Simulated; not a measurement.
# NbSn2Te3: what a guessed cell relaxes into, part 2 of 4

The task: take a trial cell of NbSn2Te3 to zero force and stress.

DFT PBE, scalar-relativistic, plane waves, PAW. Earlier steps stand in the parts before.

## (3) A loose first relaxation

input.yaml

```yaml
crystal:
  lattice:
    - [4.089, 0.0, 0.0]
    - [-2.0445, 3.54117788, 0.0]
    - [0.0, 0.0, 10.10549098]
  atoms:
    - { symbol: Nb, position: [0.0, 0.0, 0.0] }
    - { symbol: Sn, position: [0.33333333, 0.66666667, 0.33333333] }
    - { symbol: Sn, position: [0.66666667, 0.33333333, 0.66666667] }
    - { symbol: Te, position: [0.33333333, 0.66666667, 0.83333333] }
    - { symbol: Te, position: [0.66666667, 0.33333333, 0.16666667] }
    - { symbol: Te, position: [0.0, 0.0, 0.5] }
basis:
  ecutwfc: 420
kpoints:
  mp_grid: { grid: [6, 6, 2] }
hamiltonian:
  xc: pbe
scf:
  occupations: { method: gaussian, width: 0.1 }
  lower_state_search: "off"
output:
  forces: true
  stress: true
  eigenvalues: true
relax:
  adjacent_minimum: "off"
  f_tol: 0.04
  max_steps: 70
  cell: { stress_tol: 0.4 }
```

Started as:

```sh
dft run input.yaml --threads 1 --pin off --max-ram 2560MiB --backend cpu --events-out ev --progress --plain --runs-dir out
```

Log:

```text
Warning: RAYON_NUM_THREADS=1 ignored (pool sized by the plan → 1); use --threads N
Engine: dft, aarch64-unknown-linux-gnu
Pseudopotentials: kind: paw
Pseudopotential: Nb, paw, valence charge 13, recommended cutoff 420 eV (normal), Nb.paw
Pseudopotential: Sn, paw, valence charge 14, recommended cutoff 420 eV (normal), Sn.paw
Pseudopotential: Te, paw, valence charge 16, recommended cutoff 420 eV (normal), Te.paw
Functional definition: PBE
  parameter kappa = 0.804
  parameter beta = 0.06672455060314922
  exchange = pbe_x(kappa = kappa, mu = beta*pi^2/3)
  correlation = pbe_c(beta = beta)
Crystal: 6 atoms, lattice volume = 146.326 Å³
Basis set: ecut = 420 eV, 2853 PW (Γ), exchange–correlation on 60×60×144 points (8 copies of the dense FFT grid, shifted against one another)
Bands: 54, of which v1, the nominal top of the filled ones, is band 45 counted from 1 (44 counted from 0)
Symmetry: 12 space group operations
Space group: P-3m1 (ITA 164), of the structure as read, at distance tolerance 5.3e-5 Å
k-points: 14 of 72
Non-local potential: Nb, projectors of the file, l = 0: 3, l = 1: 2, l = 2: 2, l = 3: 1
Non-local potential: Sn, projectors of the file, l = 0: 2, l = 1: 2, l = 2: 2, l = 3: 2
Non-local potential: Te, projectors of the file, l = 0: 2, l = 1: 2, l = 2: 2, l = 3: 2
PAW form: soft (Blöchl's): semilocal exchange-correlation on the pseudo side does not see the compensation charge
PAW one-centre angular grid: Nb, 590 points (default); XC on 64 Gauss nodes
PAW one-centre angular grid: Sn, 590 points (default); XC on 64 Gauss nodes
PAW one-centre angular grid: Te, 590 points (default); XC on 64 Gauss nodes
Initial density: superposition of atomic densities (neutral atoms: chi_scale 0, normalization atom), corrected by the library's trained network
Initial wavefunctions: pseudopotential atomic-orbital guess
Functional: x = pbe(κ = 0.804, μ = 0.2195149727645171), c = pbe(β = 0.06672455060314922)
SCF iter   1: F=—  HF=-37539.038742 eV  |F-HF|=—  |Δ(HF+E_count)|=         —  Δρ=5.63e-3  dr2=1.46e-1  ethr=1.77e-3  ⟨swp⟩=7.8  Hψ=3064  notcnv=0
preconditioner: auto → Kerker (q_TF=auto, 2.511 Å⁻¹)  [metal: Δε(μ)=0.088 eV  Ē_g=7.989 eV  σ=0.100 eV  W_gap=0.42  n_scr=38 (ndim 8)  ℏωp=17.1 eV  f_vac=0.000  D(μ)=6.29/eV (n_scr^D=50)]
SCF iter   2: F=—  HF=-37539.031845 eV  |F-HF|=—  |Δ(HF+E_count)|=   6.90e-3  Δρ=3.07e-3  dr2=4.69e-2  ethr=1.64e-4  ⟨swp⟩=1.1  Hψ=883  notcnv=0
SCF iter   3: F=—  HF=-37539.028812 eV  |F-HF|=—  |Δ(HF+E_count)|=   3.03e-3  Δρ=4.57e-4  dr2=1.33e-3  ethr=5.27e-5  ⟨swp⟩=2.0  Hψ=772  notcnv=0  defer=1
SCF iter   4: F=—  HF=-37539.028710 eV  |F-HF|=—  |Δ(HF+E_count)|=   1.03e-4  Δρ=1.47e-4  dr2=1.59e-4  ethr=1.49e-6  ⟨swp⟩=2.0  Hψ=1055  notcnv=0  defer=1
SCF iter   5: F=—  HF=-37539.028697 eV  |F-HF|=—  |Δ(HF+E_count)|=   1.25e-5  Δρ=6.52e-5  dr2=2.36e-5  ethr=1.78e-7  ⟨swp⟩=2.1  Hψ=948  notcnv=0  defer=1
SCF iter   6: F=—  HF=-37539.028679 eV  |F-HF|=—  |Δ(HF+E_count)|=   1.86e-5  Δρ=1.90e-5  dr2=2.04e-6  ethr=2.65e-8  ⟨swp⟩=2.2  Hψ=930  notcnv=0  defer=1
SCF iter   7: F=-37539.028679 eV  HF=-37539.028679 eV  |F-HF|=1.17e-8  |Δ(HF+E_count)|=   2.92e-8  Δρ=6.43e-6  dr2=9.32e-8  ethr=1.12e-10  ⟨swp⟩=9.9  Hψ=4140  notcnv=0
SCF 1 converged in 7 iterations: F = -37539.028679 eV  dr2 = 9.32e-8
relax step   1: F+E_penalty+E_count = -37539.02867852 eV  Δ(F+E_penalty+E_count) = +0.000e0 eV  max|allowed force component| = 1.566e0 eV/Å  Δτ_max = 0.0000 Å  P = +13.477 GPa  Ω = 146.326 Å³  (7 SCF iters, dr2 threshold 1.00e-7 eV, accepted)
Crystal: 6 atoms, lattice volume = 166.682 Å³
Basis set: ecut = 420 eV, 3257 PW (Γ), exchange–correlation on 60×60×144 points (8 copies of the dense FFT grid, shifted against one another)
Initial density: handed on by an earlier stage of this run
Initial wavefunctions: those handed on with the density
iter 1 solved again at ethr=1.95e-3 eV; its pass at ethr=3.10e-3 eV (dr2=1.74e0 eV) is discarded
SCF iter   1: F=—  HF=-37540.384768 eV  |F-HF|=—  |Δ(HF+E_count)|=         —  Δρ=1.17e-2  dr2=1.76e0  ethr=1.95e-3  ⟨swp⟩=1.0  Hψ=4352  notcnv=0
preconditioner: auto → Kerker (q_TF=auto, 2.457 Å⁻¹)  [metal: Δε(μ)=0.018 eV  Ē_g=7.436 eV  σ=0.100 eV  W_gap=0.10  n_scr=38 (ndim 8)  ℏωp=16.0 eV  f_vac=0.005  D(μ)=10.71/eV (n_scr^D=100)]
SCF iter   2: F=—  HF=-37540.328419 eV  |F-HF|=—  |Δ(HF+E_count)|=   5.63e-2  Δρ=5.94e-3  dr2=5.33e-1  ethr=1.95e-3  ⟨swp⟩=1.0  Hψ=756  notcnv=0
SCF iter   3: F=—  HF=-37540.304983 eV  |F-HF|=—  |Δ(HF+E_count)|=   2.34e-2  Δρ=1.50e-3  dr2=2.48e-2  ethr=5.99e-4  ⟨swp⟩=1.9  Hψ=774  notcnv=0
SCF iter   4: F=—  HF=-37540.303575 eV  |F-HF|=—  |Δ(HF+E_count)|=   1.41e-3  Δρ=5.72e-4  dr2=1.90e-3  ethr=2.79e-5  ⟨swp⟩=1.5  Hψ=890  notcnv=0
SCF iter   5: F=—  HF=-37540.303477 eV  |F-HF|=—  |Δ(HF+E_count)|=   9.76e-5  Δρ=2.10e-4  dr2=2.36e-4  ethr=2.14e-6  ⟨swp⟩=2.1  Hψ=1348  notcnv=0
SCF iter   6: F=—  HF=-37540.303449 eV  |F-HF|=—  |Δ(HF+E_count)|=   2.83e-5  Δρ=6.59e-5  dr2=2.03e-5  ethr=2.65e-7  ⟨swp⟩=2.0  Hψ=1336  notcnv=0
SCF iter   7: F=—  HF=-37540.303451 eV  |F-HF|=—  |Δ(HF+E_count)|=   2.21e-6  Δρ=2.45e-5  dr2=1.79e-6  ethr=2.28e-8  ⟨swp⟩=2.0  Hψ=963  notcnv=0
SCF iter   8: F=-37540.303451 eV  HF=-37540.303451 eV  |F-HF|=2.33e-8  |Δ(HF+E_count)|=   3.34e-7  Δρ=9.64e-6  dr2=2.39e-7  ethr=6.74e-10  ⟨swp⟩=10.1  Hψ=3281  notcnv=0
SCF 2 converged in 8 iterations: F = -37540.303451 eV  dr2 = 2.39e-7
relax step   2: F+E_penalty+E_count = -37540.30345134 eV  Δ(F+E_penalty+E_count) = -1.275e0 eV  max|allowed force component| = 5.494e-1 eV/Å  Δτ_max = 0.1635 Å  P = +2.606 GPa  Ω = 166.682 Å³  energy of the carried Pulay correction = -4.928e-3 eV  (8 SCF iters, dr2 threshold 6.00e-7 eV, accepted)
Crystal: 6 atoms, lattice volume = 172.079 Å³
Basis set: ecut = 420 eV, 3355 PW (Γ), exchange–correlation on 60×60×144 points (8 copies of the dense FFT grid, shifted against one another)
iter 1 solved again at ethr=6.85e-4 eV; its pass at ethr=3.10e-3 eV (dr2=6.10e-1 eV) is discarded
SCF iter   1: F=—  HF=-37540.609738 eV  |F-HF|=—  |Δ(HF+E_count)|=         —  Δρ=6.72e-3  dr2=6.10e-1  ethr=6.85e-4  ⟨swp⟩=1.0  Hψ=4303  notcnv=0
preconditioner: auto → Kerker (q_TF=auto, 2.444 Å⁻¹)  [metal: Δε(μ)=0.077 eV  Ē_g=7.230 eV  σ=0.100 eV  W_gap=0.40  n_scr=50 (ndim 8)  ℏωp=15.8 eV  f_vac=0.003  D(μ)=5.73/eV (n_scr^D=50)]
SCF iter   2: F=—  HF=-37540.589638 eV  |F-HF|=—  |Δ(HF+E_count)|=   2.01e-2  Δρ=3.77e-3  dr2=2.60e-1  ethr=6.85e-4  ⟨swp⟩=1.0  Hψ=756  notcnv=0
SCF iter   3: F=—  HF=-37540.574302 eV  |F-HF|=—  |Δ(HF+E_count)|=   1.53e-2  Δρ=1.17e-3  dr2=1.80e-2  ethr=2.92e-4  ⟨swp⟩=1.1  Hψ=757  notcnv=0
SCF iter   4: F=—  HF=-37540.572073 eV  |F-HF|=—  |Δ(HF+E_count)|=   2.23e-3  Δρ=4.11e-4  dr2=1.41e-3  ethr=2.03e-5  ⟨swp⟩=2.0  Hψ=857  notcnv=0
SCF iter   5: F=—  HF=-37540.572021 eV  |F-HF|=—  |Δ(HF+E_count)|=   5.16e-5  Δρ=1.65e-4  dr2=7.58e-5  ethr=1.58e-6  ⟨swp⟩=2.2  Hψ=1277  notcnv=0
SCF iter   6: F=—  HF=-37540.572032 eV  |F-HF|=—  |Δ(HF+E_count)|=   1.09e-5  Δρ=6.28e-5  dr2=1.93e-5  ethr=8.51e-8  ⟨swp⟩=2.0  Hψ=1272  notcnv=0
SCF iter   7: F=—  HF=-37540.572035 eV  |F-HF|=—  |Δ(HF+E_count)|=   3.08e-6  Δρ=2.29e-5  dr2=1.99e-6  ethr=2.17e-8  ⟨swp⟩=2.0  Hψ=955  notcnv=0
SCF iter   8: F=-37540.572035 eV  HF=-37540.572035 eV  |F-HF|=5.82e-9  |Δ(HF+E_count)|=   3.59e-7  Δρ=7.43e-6  dr2=1.48e-7  ethr=6.74e-10  ⟨swp⟩=7.7  Hψ=3118  notcnv=0
SCF 3 converged in 8 iterations: F = -37540.572035 eV  dr2 = 1.48e-7
relax step   3: F+E_penalty+E_count = -37540.57203542 eV  Δ(F+E_penalty+E_count) = -2.686e-1 eV  max|allowed force component| = 2.758e-1 eV/Å  Δτ_max = 0.1225 Å  P = +1.121 GPa  Ω = 172.079 Å³  energy of the carried Pulay correction = -6.130e-3 eV  (8 SCF iters, dr2 threshold 6.00e-7 eV, accepted)
[... from here on, the SCF cycles and remarks between the steps are left out ...]
relax step   4: F+E_penalty+E_count = -37540.76789403 eV  Δ(F+E_penalty+E_count) = -1.959e-1 eV  max|allowed force component| = 3.911e-1 eV/Å  Δτ_max = 0.0339 Å  P = -0.140 GPa  Ω = 175.497 Å³  energy of the carried Pulay correction = -6.870e-3 eV  (7 SCF iters, dr2 threshold 6.00e-7 eV, accepted)
relax step   5: F+E_penalty+E_count = -37541.00227525 eV  Δ(F+E_penalty+E_count) = -2.344e-1 eV  max|allowed force component| = 2.669e-1 eV/Å  Δτ_max = 0.0519 Å  P = -1.023 GPa  Ω = 176.064 Å³  energy of the carried Pulay correction = -6.991e-3 eV  (7 SCF iters, dr2 threshold 6.00e-7 eV, accepted)
relax step   6: F+E_penalty+E_count = -37541.17871605 eV  Δ(F+E_penalty+E_count) = -1.764e-1 eV  max|allowed force component| = 4.212e-2 eV/Å  Δτ_max = 0.0538 Å  P = -1.052 GPa  Ω = 172.953 Å³  energy of the carried Pulay correction = -6.320e-3 eV  (7 SCF iters, dr2 threshold 6.00e-7 eV, accepted)
relax step   7: F+E_penalty+E_count = -37541.19799973 eV  Δ(F+E_penalty+E_count) = -1.928e-2 eV  max|allowed force component| = 1.713e-1 eV/Å  Δτ_max = 0.0204 Å  P = -0.299 GPa  Ω = 169.600 Å³  energy of the carried Pulay correction = -5.583e-3 eV  (7 SCF iters, dr2 threshold 6.00e-7 eV, accepted)
relax step   8: F+E_penalty+E_count = -37541.17447510 eV  Δ(F+E_penalty+E_count) = +2.352e-2 eV  max|allowed force component| = 2.892e-1 eV/Å  Δτ_max = 0.0522 Å  P = +0.939 GPa  Ω = 164.842 Å³  energy of the carried Pulay correction = -4.509e-3 eV  (7 SCF iters, dr2 threshold 6.00e-7 eV, rejected (line search))
relax step   9: F+E_penalty+E_count = -37541.20692380 eV  Δ(F+E_penalty+E_count) = -8.924e-3 eV  max|allowed force component| = 1.950e-2 eV/Å  Δτ_max = 0.0206 Å  P = -0.097 GPa  Ω = 168.499 Å³  energy of the carried Pulay correction = -5.337e-3 eV  (10 SCF iters, accepted)
relax step  10: F+E_penalty+E_count = -37541.33455959 eV  Δ(F+E_penalty+E_count) = -1.276e-1 eV  max|allowed force component| = 2.240e-2 eV/Å  Δτ_max = 0.0000 Å  P = +1.053 GPa  Ω = 168.499 Å³  stress off target by 3.10e0 GPa  SCF on the basis re-selected at this cell (its energy is not comparable with the rows above)  (6 SCF iters)
relax step  11: F+E_penalty+E_count = -37541.39311646 eV  Δ(F+E_penalty+E_count) = -5.856e-2 eV  max|allowed force component| = 5.724e-2 eV/Å  Δτ_max = 0.0140 Å  P = +0.723 GPa  Ω = 168.902 Å³  energy of the carried Pulay correction = -9.040e-5 eV  (6 SCF iters, dr2 threshold 6.00e-7 eV, accepted)
relax step  12: F+E_penalty+E_count = -37541.45885624 eV  Δ(F+E_penalty+E_count) = -6.574e-2 eV  max|allowed force component| = 1.197e-2 eV/Å  Δτ_max = 0.0271 Å  P = +0.529 GPa  Ω = 169.880 Å³  energy of the carried Pulay correction = -2.943e-4 eV  (7 SCF iters, dr2 threshold 6.00e-7 eV, accepted)
relax step  13: F+E_penalty+E_count = -37541.49814262 eV  Δ(F+E_penalty+E_count) = -3.929e-2 eV  max|allowed force component| = 7.761e-2 eV/Å  Δτ_max = 0.0258 Å  P = +0.315 GPa  Ω = 171.315 Å³  energy of the carried Pulay correction = -5.907e-4 eV  (6 SCF iters, dr2 threshold 6.00e-7 eV, accepted)
relax step  14: F+E_penalty+E_count = -37541.49035597 eV  Δ(F+E_penalty+E_count) = +7.787e-3 eV  max|allowed force component| = 9.170e-2 eV/Å  Δτ_max = 0.0423 Å  P = -0.600 GPa  Ω = 175.511 Å³  energy of the carried Pulay correction = -1.400e-3 eV  (7 SCF iters, dr2 threshold 6.00e-7 eV, rejected (line search))
relax step  15: F+E_penalty+E_count = -37541.50438596 eV  Δ(F+E_penalty+E_count) = -6.243e-3 eV  max|allowed force component| = 2.496e-2 eV/Å  Δτ_max = 0.0152 Å  P = -0.026 GPa  Ω = 172.543 Å³  energy of the carried Pulay correction = -8.313e-4 eV  (9 SCF iters, accepted)
Basis set: ecut = 420 eV, 3395 PW (Γ), exchange–correlation on 54×54×192 points (8 copies of the dense FFT grid, shifted against one another)
iter 1 solved again at ethr=1.86e-7 eV; its pass at ethr=3.10e-3 eV (dr2=1.66e-4 eV) is discarded
SCF iter   1: F=—  HF=-37541.505292 eV  |F-HF|=—  |Δ(HF+E_count)|=         —  Δρ=2.30e-4  dr2=2.98e-6  ethr=1.86e-7  ⟨swp⟩=4.0  Hψ=5048  notcnv=0
preconditioner: auto → Kerker (q_TF=auto, 2.443 Å⁻¹)  [metal: Δε(μ)=0.069 eV  Ē_g=7.147 eV  σ=0.100 eV  W_gap=0.36  n_scr=52 (ndim 8)  ℏωp=15.7 eV  f_vac=0.003  D(μ)=4.34/eV (n_scr^D=38)]
SCF iter   2: F=—  HF=-37541.505827 eV  |F-HF|=—  |Δ(HF+E_count)|=   5.35e-4  Δρ=1.17e-4  dr2=8.80e-7  ethr=3.34e-9  ⟨swp⟩=2.0  Hψ=957  notcnv=0
SCF iter   3: F=—  HF=-37541.506006 eV  |F-HF|=—  |Δ(HF+E_count)|=   1.78e-4  Δρ=2.29e-6  dr2=5.38e-9  ethr=9.89e-10  ⟨swp⟩=2.0  Hψ=997  notcnv=0
iter 4 did not close the SCF: its close was put off for the readings that it lacked (scf_convergence_deferred on its scf_iter line)
SCF iter   4: F=-37541.506006 eV  HF=-37541.506006 eV  |F-HF|=8.95e-10  |Δ(HF+E_count)|=   4.86e-9  Δρ=7.33e-7  dr2=1.80e-9  ethr=6.04e-12  ⟨swp⟩=2.0  Hψ=1365  notcnv=0
iter 5 did not close the SCF: its close was put off for the readings that it lacked (scf_convergence_deferred on its scf_iter line)
SCF iter   5: F=-37541.506006 eV  HF=-37541.506006 eV  |F-HF|=2.84e-10  |Δ(HF+E_count)|=   2.18e-9  Δρ=1.62e-7  dr2=3.68e-10  ethr=2.02e-12  ⟨swp⟩=1.6  Hψ=775  notcnv=0
SCF iter   6: F=-37541.506006 eV  HF=-37541.506006 eV  |F-HF|=4.37e-11  |Δ(HF+E_count)|=  7.28e-12  Δρ=7.46e-8  dr2=6.37e-11  ethr=1.00e-12  ⟨swp⟩=3.4  Hψ=2277  notcnv=0
SCF 16 converged in 6 iterations: F = -37541.506006 eV  dr2 = 6.37e-11
relax step  16: F+E_penalty+E_count = -37541.50600556 eV  Δ(F+E_penalty+E_count) = -1.620e-3 eV  max|allowed force component| = 2.453e-2 eV/Å  Δτ_max = 0.0000 Å  P = -0.019 GPa  Ω = 172.543 Å³  stress off target by 4.51e-2 GPa  SCF on the basis re-selected at this cell (its energy is not comparable with the rows above)  (6 SCF iters)
basis re-selected at this cell: Δ(F+E_penalty+E_count) = -1.620e-3 eV, ΔP = +0.007 GPa vs the last step (what re-selecting the basis moved, of the pressure what is left beyond the Pulay correction that the steps carried, after the strain that the cell walked since its last selection, with what the two solves' SCF thresholds leave and, on support functions, any second-order correction that the steps lacked; it is no measure of the basis error at this ecutwfc). The dense FFT grid was sized anew with the basis: this SCF ran on 27×27×96 points, the steps before it on 27×27×90, so part of this shift can come from that change (see relax.cell in the input reference). This SCF's stress stands 4.51e-2 GPa from its target on what of the cell is left free (relax.cell.stress_tol is 4.00e-1 GPa) and its largest allowed force component is 2.45e-2 eV/Å (relax.f_tol is 4.00e-2 eV/Å): within both
SCF converged after 6 iterations
Free energy (F): -37541.506006 eV
Harris-Foulkes:  -37541.506006 eV  (|F-HF|=4.37e-11)
Internal energy: -37541.484333 eV  (E = F + TS)
E sigma→0 (E₀):  -37541.495169 eV
Entropy (-TS):   -0.021672 eV (-3.612 meV/atom)
Fermi energy:    10.622409 eV
--- Per-component energies (eV) ---
  E_band       = -1045.476483
  E_kinetic    = 1304.165232
  E_local      = -6578.168050  (includes V_loc(G=0)·N_el)
  E_nonlocal   = -875.896206
  E_hartree    = 3885.696657
  E_xc         = -1313.342109
  E_vxc        = -716.704024  (∫ρ·V_xc dr)
  E_paw        = -25328.498204  (= ΣΔE_a)
  E_vpaw       = -1950.266376  (= ΣTr[D̂ρ^β])
  E_aug_tail   = -0.000521  (compensation charges beyond the density's cutoff)
  E_ewald      = -8635.441132
  E_smearing   = -0.021672  (= −TS)
  E_closure    = 0.000000  (closes the sum)
  Σ components = -37541.506006   (vs F -37541.506006, Δ=0.00e0)
--- Forces (eV/Å), atoms counted from 1 ---
  atom   1  Nb     0.00000000     0.00000000     0.00000000
  atom   2  Sn     0.00000000     0.00000000    -0.02452566
  atom   3  Sn    -0.00000000    -0.00000000     0.02452566
  atom   4  Te     0.00000000     0.00000000     0.00114039
  atom   5  Te     0.00000000    -0.00000000    -0.00114039
  atom   6  Te     0.00000000     0.00000000     0.00000000
  max |Σ_I F_I| component: 9.97e-18 eV/Å
--- Stress (GPa, compression-positive) ---
       -0.045140       0.000000       0.000000
        0.000000      -0.045140      -0.000000
        0.000000      -0.000000       0.034575
  P = ⅓ Tr σ = -0.0186 GPa (-0.186 kbar)
--- Band table (eV; the first three rows and the last of 14) ---
  k-point 0: bands = ["-44.7809", "-26.4534", "-26.4290", "-26.4290", "-26.3656", "-26.3656", "-26.2132", "-26.2132", "-26.2101", "-26.2101", "-26.1915", "-26.1915", "-26.1911", "-26.1911", "-26.1820", "-26.1811", "-20.8364", "-20.8364", "-20.7933", "-11.0941", "-11.0913", "-11.0807", "-11.0807", "-11.0796", "-11.0796", "-11.0626", "-11.0626", "-11.0623", "-11.0623", "-2.3319", "-1.7810", "-1.0909", "1.6379", "3.4143", "6.1337", "6.9356", "8.4007", "8.4007", "10.2197", "10.3781", "10.6369", "10.6369", "10.6671", "10.6671", "11.1848", "11.1848", "12.7804", "13.7770", "13.7770", "14.3982", "14.3982", "15.1197", "15.1197", "15.2128"]
  k-point 1: bands = ["-44.7809", "-26.4534", "-26.4290", "-26.4290", "-26.3656", "-26.3656", "-26.2132", "-26.2132", "-26.2101", "-26.2101", "-26.1915", "-26.1915", "-26.1911", "-26.1911", "-26.1820", "-26.1811", "-20.8364", "-20.8364", "-20.7933", "-11.0941", "-11.0913", "-11.0807", "-11.0807", "-11.0796", "-11.0796", "-11.0626", "-11.0626", "-11.0623", "-11.0623", "-2.3252", "-1.8049", "-1.0621", "1.5649", "3.6508", "5.4193", "8.3878", "8.4007", "8.4007", "8.5803", "10.6362", "10.6362", "10.6693", "10.6693", "11.0021", "11.1816", "11.1816", "13.1138", "13.8638", "13.8638", "14.2313", "14.2313", "14.8544", "15.2238", "15.2238"]
  k-point 2: bands = ["-44.7794", "-26.4523", "-26.4298", "-26.4292", "-26.3655", "-26.3634", "-26.2124", "-26.2114", "-26.2112", "-26.2083", "-26.1927", "-26.1917", "-26.1913", "-26.1905", "-26.1808", "-26.1800", "-20.8628", "-20.8421", "-20.7855", "-11.0901", "-11.0886", "-11.0797", "-11.0785", "-11.0706", "-11.0689", "-11.0686", "-11.0679", "-11.0627", "-11.0621", "-2.0141", "-1.4772", "-0.9141", "1.9918", "3.6739", "6.3781", "6.8347", "8.1948", "8.4637", "8.6552", "8.8507", "9.8841", "9.9816", "10.1053", "10.4158", "11.3805", "11.7521", "11.9583", "12.8219", "13.4591", "13.5036", "13.9421", "14.0934", "15.0612", "15.0917"]
  k-point 13: bands = ["-44.7740", "-26.4484", "-26.4314", "-26.4314", "-26.3605", "-26.3605", "-26.2125", "-26.2078", "-26.2078", "-26.2057", "-26.1926", "-26.1926", "-26.1913", "-26.1911", "-26.1765", "-26.1765", "-20.9080", "-20.9080", "-20.7581", "-11.0883", "-11.0823", "-11.0798", "-11.0798", "-11.0628", "-11.0628", "-11.0552", "-11.0551", "-11.0539", "-11.0539", "-0.2453", "-0.0788", "-0.0788", "3.9484", "3.9484", "6.2093", "6.3218", "6.3218", "6.7601", "7.0556", "7.0556", "7.4649", "7.8302", "7.8302", "9.9954", "9.9954", "10.3128", "11.6468", "11.8678", "11.8678", "12.5191", "12.6282", "12.6282", "14.6480", "14.6480"]
--- Relaxed structure (14 steps of the walk, 12 accepted, 2 SCFs on fresh bases) ---
  F+E_penalty+E_count = -37541.50600556 eV   max|allowed force component| = 2.453e-2 eV/Å   (the final SCF, on the basis selected at the relaxed cell)
  cell:  # Å, volume = 172.5425 Å³
    - [3.7694608112070345, 7.223210199532784e-34, 1.404616202802464e-16]
    - [-1.8847304056035172, 3.26444882107519, -7.02308101401232e-17]
    - [3.471346627516475e-16, -1.5512189592216677e-32, 14.021906240326112]
  atoms:
    - { symbol: Nb, position: [1.313092907684988e-34, 1.496106477483465e-34, 2.8610245647804022e-19] }
    - { symbol: Sn, position: [0.3333333333333333, 0.6666666666666666, 0.34193983526841226] }
    - { symbol: Sn, position: [0.6666666666666665, 0.3333333333333333, 0.6580601647315876] }
    - { symbol: Te, position: [0.33333333333333337, 0.6666666666666666, 0.8704465478187905] }
    - { symbol: Te, position: [0.6666666666666666, 0.3333333333333333, 0.12955345218120934] }
    - { symbol: Te, position: [0.0, 4.62192565937618e-35, 0.5] }
```

Run time: 3.7 min. Hardware: 1 thread of Arm Neoverse N1, shared host; peak memory 0.49 GiB.

Relaxation path:

```csv
step,E - E(step 1) (eV/cell),largest force component (eV/Å),pressure (GPa),volume (Å³)
1,0.0000,1.5659,13.48,146.33
2,-1.2748,0.5494,2.61,166.68
3,-1.5434,0.2758,1.12,172.08
4,-1.7392,0.3911,-0.14,175.50
5,-1.9736,0.2669,-1.02,176.06
6,-2.1500,0.0421,-1.05,172.95
7,-2.1693,0.1713,-0.30,169.60
8,-2.1458,0.2892,0.94,164.84
9,-2.1782,0.0195,-0.10,168.50
10,-2.3059,0.0224,1.05,168.50
11,-2.3644,0.0572,0.72,168.90
12,-2.4302,0.0120,0.53,169.88
13,-2.4695,0.0776,0.32,171.32
14,-2.4617,0.0917,-0.60,175.51
15,-2.4757,0.0250,-0.03,172.54
16,-2.4773,0.0245,-0.02,172.54
```

Step 1 is the start. Steps 10, 16 each repeat the geometry before them on a plane-wave basis chosen anew, so the energy can jump there without any move. Steps 8, 14 were tried and not accepted.

|  | before | after | change |
| --- | --- | --- | --- |
| a (Å) | 4.089 | 3.769 | -7.8 % |
| b (Å) | 4.089 | 3.769 | -7.8 % |
| c (Å) | 10.105 | 14.022 | +38.8 % |
| volume (Å³/atom) | 24.39 | 28.76 | +17.9 % |
| shortest distance (Å) | 2.900 | 2.835 | -2.2 % |
| space group (0.01 Å) | P-3m1 | P-3m1 | same |

The end holds layers, chains or molecules that no bond joins, and this functional has no dispersion term, so the space between them comes out too large.

The run keeps the 12 symmetry operations of the start, so it could not have lowered the symmetry.

(Continued in part 3 of 4.)
